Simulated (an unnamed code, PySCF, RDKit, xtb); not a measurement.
# CH5FO2Si: a search for the lowest isomer, part 2 of 2

Task: start from the formula CH5FO2Si, draw up candidate structures, narrow them down in stages, and characterise the one that lies lowest at 298.15 K.

xtb, the unnamed code and PySCF; isolated molecules. Earlier steps stand in the parts before.

## Step 12: The ranking

Energies in kcal/mol from c238a; G adds the thermal terms to the CCSD(T)/def2-SVP + MP2/def2-TZVPP - MP2/def2-SVP energy. The columns left of the relaxed level are at the tight-binding geometries.

| label | SMILES | spin | GFN2-xTB | HF/STO-3G | r2SCAN-D4/def2-SVP | B3LYP/6-31G* | HF/def2-SVP | MP2/def2-SVP | CCSD(T)/def2-SVP + MP2/def2-TZVPP - MP2/def2-SVP | G | share at equilibrium | T1 |
| --- | --- | --- | --- | --- | --- | --- | --- | --- | --- | --- | --- | --- |
| c238a | C[Si](O)(O)F | singlet | 0.0 | 0.0 | 0.0 | 0.0 | 0.0 | 0.0 | 0.0 | 0.0 | 100.0 % | 0.011 |
| c828b | CO[Si@H](O)F | singlet | -3.2 | 15.6 | 24.4 | 18.9 | 20.4 | 23.4 | 25.1 | 24.8 | < 0.1 % | 0.011 |
| c828a | CO[Si@H](O)F | singlet | -4.4 | 13.5 | 23.9 | 18.8 | 20.4 | 23.4 | 25.2 | 25.0 | < 0.1 % | 0.011 |

Lowest found: c238a, `C[Si](O)(O)F`, a singlet of point group C1. Bond lengths: C1–Si5 1.855 Å, F2–Si5 1.619 Å, O3–Si5 1.658 Å, O4–Si5 1.646 Å, C1–H6 1.095 Å, C1–H7 1.095 Å, C1–H8 1.095 Å, O3–H9 0.967 Å, O4–H10 0.968 Å. Some angles: C1–Si5–F2 108.9°, C1–Si5–O3 115.0°, C1–Si5–O4 108.1°, F2–Si5–O3 106.0°, F2–Si5–O4 111.0°, O3–Si5–O4 108.0°, Si5–C1–H6 110.5°, Si5–C1–H7 110.6°, Si5–C1–H8 111.4°, Si5–O3–H9 115.9°.

```xyz
10

C    -0.3997   -0.1012   -1.4227
F    -1.8013    1.1599    0.6864
O    -2.4515   -1.3473    0.3161
O    -0.0381   -0.7733    1.3097
Si   -1.1908   -0.2734    0.2466
H    -0.0496   -1.0741   -1.7830
H     0.4629    0.5720   -1.3732
H    -1.1030    0.3028   -2.1587
H    -3.3354   -0.9694    0.2111
H    -0.3720   -1.1483    2.1371
```

## Step 13: Density, orbitals and dipole (PBE0/def2-TZVPD)

Contents of input.yaml:

```yaml
crystal:
  periodic: [false, false, false]
  atoms:
    - symbol: C
      position_ang: [-0.399664, -0.101232, -1.422749]
    - symbol: F
      position_ang: [-1.801312, 1.159926, 0.686410]
    - symbol: O
      position_ang: [-2.451460, -1.347345, 0.316097]
    - symbol: O
      position_ang: [-0.038125, -0.773274, 1.309652]
    - symbol: Si
      position_ang: [-1.190753, -0.273357, 0.246574]
    - symbol: H
      position_ang: [-0.049640, -1.074148, -1.782999]
    - symbol: H
      position_ang: [0.462910, 0.572039, -1.373194]
    - symbol: H
      position_ang: [-1.103046, 0.302818, -2.158685]
    - symbol: H
      position_ang: [-3.335441, -0.969365, 0.211131]
    - symbol: H
      position_ang: [-0.371995, -1.148276, 2.137067]
basis:
  gaussian: {orbitals: def2-TZVPD}
hamiltonian: {xc: {name: PBE0}}
output: {forces: true, orbitals: {seedname: orbitals}}
```

Launch:

```console
$ dft run input.yaml --threads 1 --pin off --max-ram 2610MiB --events-out events.jsonl --progress --plain --runs-dir runs
```

The program printed, cut to the lines that bear on the results:

```text
Warning: RAYON_NUM_THREADS=1 ignored (pool sized by the plan → 1); use --threads N
Functional definition: PBE0
  name "PBE0"
[...]
1290 factors; their error is unknown
[...]
mean field -15804.64741041 eV, -580.8100795577 hartree, gradient 3.9e-5 eV, S^2 0.000000; 0 other end points of the search recorded, 0 dependent functions left out
[...]
reference -15804.64745767 eV, -580.8100812944 hartree; 25, 25 occupied and 220, 220 virtual orbitals, 1290 factors
[...]
Atom 5 at    -0.049640    -1.074148    -1.782999 Å, force    -0.045640     0.076381     0.063577 eV/Å
Atom 6 at     0.462910     0.572039    -1.373194 Å, force    -0.087880    -0.058803     0.027396 eV/Å
Atom 7 at    -1.103046     0.302818    -2.158685 Å, force     0.042360    -0.040063     0.102954 eV/Å
Atom 8 at    -3.335441    -0.969365     0.211131 Å, force     0.375247    -0.182499     0.042849 eV/Å
Atom 9 at    -0.371995    -1.148276     2.137067 Å, force     0.186169     0.156402    -0.331416 eV/Å
Dipole moment:    -0.185012    -0.092461    -0.103478 e Å
```

Run time: 28 s. Hardware: 1 thread of Intel Xeon at 2.50GHz (Skylake/Cascade Lake), shared host; peak memory 0.66 GiB.

## Step 14: Frequencies after a tight-binding relaxation (GFN2-xTB)

Contents of start.xyz:

```xyz
10
c238a
C     -0.399664    -0.101232    -1.422749
F     -1.801312     1.159926     0.686410
O     -2.451460    -1.347345     0.316097
O     -0.038125    -0.773274     1.309652
Si    -1.190753    -0.273357     0.246574
H     -0.049640    -1.074148    -1.782999
H      0.462910     0.572039    -1.373194
H     -1.103046     0.302818    -2.158685
H     -3.335441    -0.969365     0.211131
H     -0.371995    -1.148276     2.137067
```

Launch:

```console
$ xtb start.xyz --gfn 2 --ohess tight
```

The program printed, cut to the lines that bear on the results:

```text
[...]
         ::                     SUMMARY                     ::
         :::::::::::::::::::::::::::::::::::::::::::::::::::::
         :: total energy             -19.438690551782 Eh    ::
         :: gradient norm              0.000308545059 Eh/a0 ::
         :: HOMO-LUMO gap              8.666834188268 eV    ::
         ::.................................................::
         :: SCC energy               -19.580095201398 Eh    ::
         :: -> isotropic ES            0.078512970321 Eh    ::
         :: -> anisotropic ES          0.000544938194 Eh    ::
         :: -> anisotropic XC          0.000668178904 Eh    ::
         :: -> dispersion             -0.005058120899 Eh    ::
         :: repulsion energy           0.141404649616 Eh    ::
         :: add. restraining           0.000000000000 Eh    ::
         :: total charge              -0.000000000000 e     ::
         :::::::::::::::::::::::::::::::::::::::::::::::::::::
[...]
          | TOTAL ENERGY              -19.438690551790 Eh   |
          | TOTAL ENTHALPY            -19.363204360524 Eh   |
          | TOTAL FREE ENERGY         -19.403252177461 Eh   |
          | GRADIENT NORM               0.000308467901 Eh/α |
[...]
```

## Step 15: Electronic excitations (TD-PBE0/def2-SVPD)

An in-house driver calls PySCF's response routines at TD-PBE0/def2-SVPD; it has no typed input.

The program printed:

```text
coarse grid: 9072 points
cycle   1  E = -580.1028713605  dE =  4.447e-01  |g| = 9.823e-01  |ddm| = 3.929e+00
cycle   2  E = -579.9106878028  dE =  1.922e-01  |g| = 1.418e+00  |ddm| = 2.146e+00
cycle   3  E = -580.2803675846  dE = -3.697e-01  |g| = 9.724e-02  |ddm| = 1.268e+00
cycle   4  E = -580.2821481539  dE = -1.781e-03  |g| = 4.013e-02  |ddm| = 1.261e-01
cycle   5  E = -580.2824548087  dE = -3.067e-04  |g| = 8.763e-03  |ddm| = 3.460e-02
cycle   6  E = -580.2824668912  dE = -1.208e-05  |g| = 2.944e-03  |ddm| = 9.224e-03
cycle   7  E = -580.2824686350  dE = -1.744e-06  |g| = 2.092e-04  |ddm| = 2.806e-03
final grid: 84016 points
cycle   8  E = -580.3655100012  dE = -1.802e-05  |g| = 7.365e-03  |ddm| = 4.615e-02
cycle   9  E = -580.3654989258  dE =  1.108e-05  |g| = 1.050e-02  |ddm| = 1.607e-02
cycle  10  E = -580.3655214832  dE = -2.256e-05  |g| = 7.340e-04  |ddm| = 9.095e-03
cycle  11  E = -580.3655215977  dE = -1.146e-07  |g| = 1.128e-04  |ddm| = 7.481e-04
cycle  12  E = -580.3655215998  dE = -2.074e-09  |g| = 6.652e-05  |ddm| = 1.515e-04
cycle  13  E = -580.3655216005  dE = -7.071e-10  |g| = 8.910e-06  |ddm| = 5.377e-05
converged SCF energy = -580.3655216005

Static polarisability (au): isotropic 44.214, principal 40.561 43.953 48.129

Singlet excitations
state   eV       nm        f      main configurations
  1   7.9927    155.1   0.09442   H->L 0.94
  2   8.4107    147.4   0.01020   H-1->L 0.86
  3   8.8247    140.5   0.06340   H-2->L 0.83
  4   8.9965    137.8   0.02918   H->L+1 0.80
  5   9.3938    132.0   0.03793   H->L+2 0.52, H-3->L 0.37
  6   9.4213    131.6   0.03027   H-1->L+1 0.68
  7   9.5726    129.5   0.00842   H-4->L 0.41, H-1->L+1 0.14, H-2->L+1 0.12
  8   9.6522    128.5   0.01555   H-4->L 0.32, H-3->L 0.30, H->L+2 0.29

Triplet excitations (Tamm-Dancoff, eV): 7.6468 8.0604 8.4977
```

The roots found:

| excited state | energy (eV) | strength |
| --- | --- | --- |
| 1 | 7.993 | 0.0944 |
| 2 | 8.411 | 0.0102 |
| 3 | 8.825 | 0.0634 |
| 4 | 8.996 | 0.0292 |
| 5 | 9.394 | 0.0379 |
| 6 | 9.421 | 0.0303 |
| 7 | 9.573 | 0.0084 |
| 8 | 9.652 | 0.0155 |

## Step 16: NMR shieldings (GIAO PBE0/pcSseg-1)

An in-house driver calls PySCF's response routines at GIAO PBE0/pcSseg-1; it has no typed input.

The program printed:

```text
coarse grid: 9072 points
cycle   1  E = -580.3735518366  dE =  4.816e-01  |g| = 1.053e+00  |ddm| = 2.796e+00
cycle   2  E = -580.2087581430  dE =  1.648e-01  |g| = 1.450e+00  |ddm| = 1.461e+00
cycle   3  E = -580.5626266150  dE = -3.539e-01  |g| = 8.869e-02  |ddm| = 9.001e-01
cycle   4  E = -580.5640655654  dE = -1.439e-03  |g| = 3.740e-02  |ddm| = 7.903e-02
cycle   5  E = -580.5643274644  dE = -2.619e-04  |g| = 7.254e-03  |ddm| = 2.311e-02
cycle   6  E = -580.5643340320  dE = -6.568e-06  |g| = 3.189e-03  |ddm| = 5.795e-03
cycle   7  E = -580.5643358381  dE = -1.806e-06  |g| = 3.055e-04  |ddm| = 1.915e-03
final grid: 84016 points
cycle   8  E = -580.6169932484  dE = -1.949e-05  |g| = 7.980e-03  |ddm| = 1.270e-02
cycle   9  E = -580.6169820983  dE =  1.115e-05  |g| = 1.111e-02  |ddm| = 1.116e-02
cycle  10  E = -580.6170054363  dE = -2.334e-05  |g| = 7.000e-04  |ddm| = 6.594e-03
cycle  11  E = -580.6170055276  dE = -9.132e-08  |g| = 1.603e-04  |ddm| = 5.039e-04
cycle  12  E = -580.6170055328  dE = -5.125e-09  |g| = 5.392e-05  |ddm| = 1.210e-04
cycle  13  E = -580.6170055331  dE = -3.615e-10  |g| = 1.661e-05  |ddm| = 3.381e-05
converged SCF energy = -580.6170055331

GIAO shielding tensors (ppm)
atom      isotropic    diamagn.    paramagn.     s11        s22        s33       span
  0 C      190.871     257.640     -66.769    186.813    189.513    196.288      9.475
  1 F      308.676     471.984    -163.308    258.460    285.194    382.374    123.914
  2 O      277.013     387.386    -110.373    251.151    263.632    316.255     65.104
  3 O      272.783     389.993    -117.210    238.384    258.977    320.986     82.602
  4 Si     379.876     878.701    -498.825    347.782    368.615    423.233     75.451
  5 H       31.174      30.952       0.222     26.759     28.493     38.271     11.512
  6 H       31.097      32.756      -1.659     26.568     28.451     38.271     11.703
  7 H       31.463      29.823       1.640     27.086     28.714     38.589     11.504
  8 H       29.452      28.846       0.605     21.859     23.958     42.538     20.679
  9 H       29.029      29.424      -0.396     21.347     23.371     42.369     21.022
```

Isotropic shieldings, averaged over atoms that the bond graph makes equivalent (absolute, not shifts):

| atoms | shielding (ppm) |
| --- | --- |
| C1 | 190.9 |
| F2 | 308.7 |
| O3, O4 | 274.9 |
| Si5 | 379.9 |
| H6, H7, H8 | 31.24 |
| H9, H10 | 29.24 |

## Step 17: The cation at the same geometry (PBE0/def2-TZVPD)

Contents of input.yaml:

```yaml
crystal:
  periodic: [false, false, false]
  atoms:
    - {symbol: C, position_ang: [-0.399664, -0.101232, -1.422749]}
    - {symbol: F, position_ang: [-1.801312, 1.159926, 0.686410]}
    - {symbol: O, position_ang: [-2.451460, -1.347345, 0.316097]}
    - {symbol: O, position_ang: [-0.038125, -0.773274, 1.309652]}
    - {symbol: Si, position_ang: [-1.190753, -0.273357, 0.246574]}
    - {symbol: H, position_ang: [-0.049640, -1.074148, -1.782999]}
    - {symbol: H, position_ang: [0.462910, 0.572039, -1.373194]}
    - {symbol: H, position_ang: [-1.103046, 0.302818, -2.158685]}
    - {symbol: H, position_ang: [-3.335441, -0.969365, 0.211131]}
    - {symbol: H, position_ang: [-0.371995, -1.148276, 2.137067]}
basis:
  gaussian:
    orbitals: def2-TZVPD
total_charge: 1
magnetization:
  spin_polarized: true
  initial_magnetization: 1
hamiltonian:
  xc: pbe0
```

Launch:

```console
$ dft run input.yaml --threads 1 --pin off --max-ram 2610MiB --events-out events.jsonl --progress --plain --runs-dir runs
```

The program printed, cut to the lines that bear on the results:

```text
Warning: RAYON_NUM_THREADS=1 ignored (pool sized by the plan → 1); use --threads N
[... 2 set-up lines as earlier in the session ...]
[...]
1290 factors; their error is unknown
[...]
mean field -15793.24747339 eV, -580.3911395993 hartree, gradient 3.8e-5 eV, S^2 0.759134; 4 other end points of the search recorded, 0 dependent functions left out
reference -15793.24751740 eV, -580.3911412169 hartree; 25, 24 occupied and 220, 221 virtual orbitals, 1290 factors
Total energy: -15793.24751740 eV, -580.3911412169 hartree
```

Run time: 68 s. Hardware: 1 thread of Intel Xeon at 2.50GHz (Skylake/Cascade Lake), shared host; peak memory 0.76 GiB.

Difference from the parent: 11.40 eV.

## Step 18: The anion at the same geometry (PBE0/def2-TZVPD)

Contents of input.yaml:

```yaml
crystal:
  periodic: [false, false, false]
  atoms:
    - symbol: C
      position_ang: [-0.399664, -0.101232, -1.422749]
    - symbol: F
      position_ang: [-1.801312, 1.159926, 0.686410]
    - symbol: O
      position_ang: [-2.451460, -1.347345, 0.316097]
    - symbol: O
      position_ang: [-0.038125, -0.773274, 1.309652]
    - symbol: Si
      position_ang: [-1.190753, -0.273357, 0.246574]
    - symbol: H
      position_ang: [-0.049640, -1.074148, -1.782999]
    - symbol: H
      position_ang: [0.462910, 0.572039, -1.373194]
    - symbol: H
      position_ang: [-1.103046, 0.302818, -2.158685]
    - symbol: H
      position_ang: [-3.335441, -0.969365, 0.211131]
    - symbol: H
      position_ang: [-0.371995, -1.148276, 2.137067]
basis:
  gaussian:
    orbitals: def2-TZVPD
total_charge: -1
magnetization:
  spin_polarized: true
  initial_magnetization: 1
hamiltonian:
  xc: pbe0
scf:
  lower_state_search: off
```

Launch:

```console
$ dft run input.yaml --threads 1 --pin off --max-ram 2610MiB --events-out events.jsonl --progress --plain --runs-dir runs
```

The program printed, cut to the lines that bear on the results:

```text
Warning: RAYON_NUM_THREADS=1 ignored (pool sized by the plan → 1); use --threads N
[... 2 set-up lines as earlier in the session ...]
[...]
1290 factors; their error is unknown
[...]
mean field -15803.94743234 eV, -580.7843558382 hartree, gradient 6.3e-6 eV, S^2 0.750230; 0 other end points of the search recorded, 0 dependent functions left out
reference -15803.94746768 eV, -580.7843571370 hartree; 26, 25 occupied and 219, 220 virtual orbitals, 1290 factors
Total energy: -15803.94746768 eV, -580.7843571370 hartree
Checks for a lower state left out: stability, starts, cluster_reference, orbital_swaps, neighbouring_geometries, increment
```

Wall time 32 s (1 thread of Intel Xeon at 2.50GHz (Skylake/Cascade Lake), shared host); peak memory 0.7 GiB.

Parent less the species with the added electron: -0.70 eV. The extra electron isn't bound at this geometry, so the number measures the basis, not the molecule.

## Step 19: The triplet at the same geometry (PBE0/def2-TZVPD)

input.yaml, as its differences from that of step 18:

```diff
@@ -26,9 +26,7 @@
     orbitals: def2-TZVPD
-total_charge: -1
+total_charge: 0
 magnetization:
   spin_polarized: true
-  initial_magnetization: 1
+  initial_magnetization: 2
 hamiltonian:
-  xc: pbe0
-scf:
-  lower_state_search: off
+  xc: {name: PBE0}
```

Launch:

```console
$ dft run input.yaml --threads 1 --pin off --max-ram 2610MiB --events-out events.jsonl --progress --plain --runs-dir runs
```

The program printed, cut to the lines that bear on the results:

```text
Warning: RAYON_NUM_THREADS=1 ignored (pool sized by the plan → 1); use --threads N
[... 2 set-up lines as earlier in the session ...]
[...]
1290 factors; their error is unknown
[...]
mean field -15797.12950402 eV, -580.5338015938 hartree, gradient 2.7e-5 eV, S^2 2.007448; 6 other end points of the search recorded, 0 dependent functions left out
reference -15797.12955138 eV, -580.5338033342 hartree; 26, 24 occupied and 219, 221 virtual orbitals, 1290 factors
Total energy: -15797.12955138 eV, -580.5338033342 hartree
```

Run time: 90 s. Hardware: 1 thread of Intel Xeon at 2.50GHz (Skylake/Cascade Lake), shared host; peak memory 0.78 GiB.

It lies 7.52 eV above the singlet.

## Step 20: Summary of results

What follows sums up all 2 parts.

| quantity | value |
| --- | --- |
| lowest structure found | C[Si](O)(O)F, singlet, C1 |
| next finalist | CO[Si@H](O)F, singlet, 24.8 kcal/mol higher in G |
| share at equilibrium, among the finalists | 100.0 % |
| funnel | 48 starts, 45 minima at GFN2-xTB, 8 screening runs, 3 relaxed, 3 ranked |
| harmonic wavenumbers, lowest and highest (B3LYP/6-31G*) | 135 and 3809 cm⁻¹ |
| rotational constants, same geometry | 0.1307, 0.1215, 0.1156 cm⁻¹ |
| dipole moment (PBE0/def2-TZVPD) | 1.11 D |
| HOMO energy (PBE0/def2-TZVPD) | -9.23 eV |
| LUMO energy (PBE0/def2-TZVPD) | -0.27 eV |
| HOMO–LUMO gap (PBE0/def2-TZVPD) | 8.96 eV |
| lowest excitation (TD-PBE0/def2-SVPD) | 7.99 eV (f = 0.094) |
| lowest triplet excitation, same level, Tamm-Dancoff | 7.65 eV |
| vertical ionisation energy | 11.40 eV |
| vertical electron affinity | -0.70 eV (unbound: the value depends on the basis) |
| vertical triplet less singlet | +7.52 eV |

The search ends on `C[Si](O)(O)F`. The margin of 24.8 kcal/mol over the next finalist is beyond the usual error of the last level; it says nothing of structures that weren't ranked. HF/STO-3G, r2SCAN-D4/def2-SVP, B3LYP/6-31G*, HF/def2-SVP and MP2/def2-SVP already put its bonding pattern lowest among the structures in one piece; GFN2-xTB favours the singlet CO[Si@H](O)F. The search is not exhaustive (a finite list of starts, one conformer a finalist), so a lower isomer can't be ruled out. Patterns outside the rules of the enumeration were met only by chance.
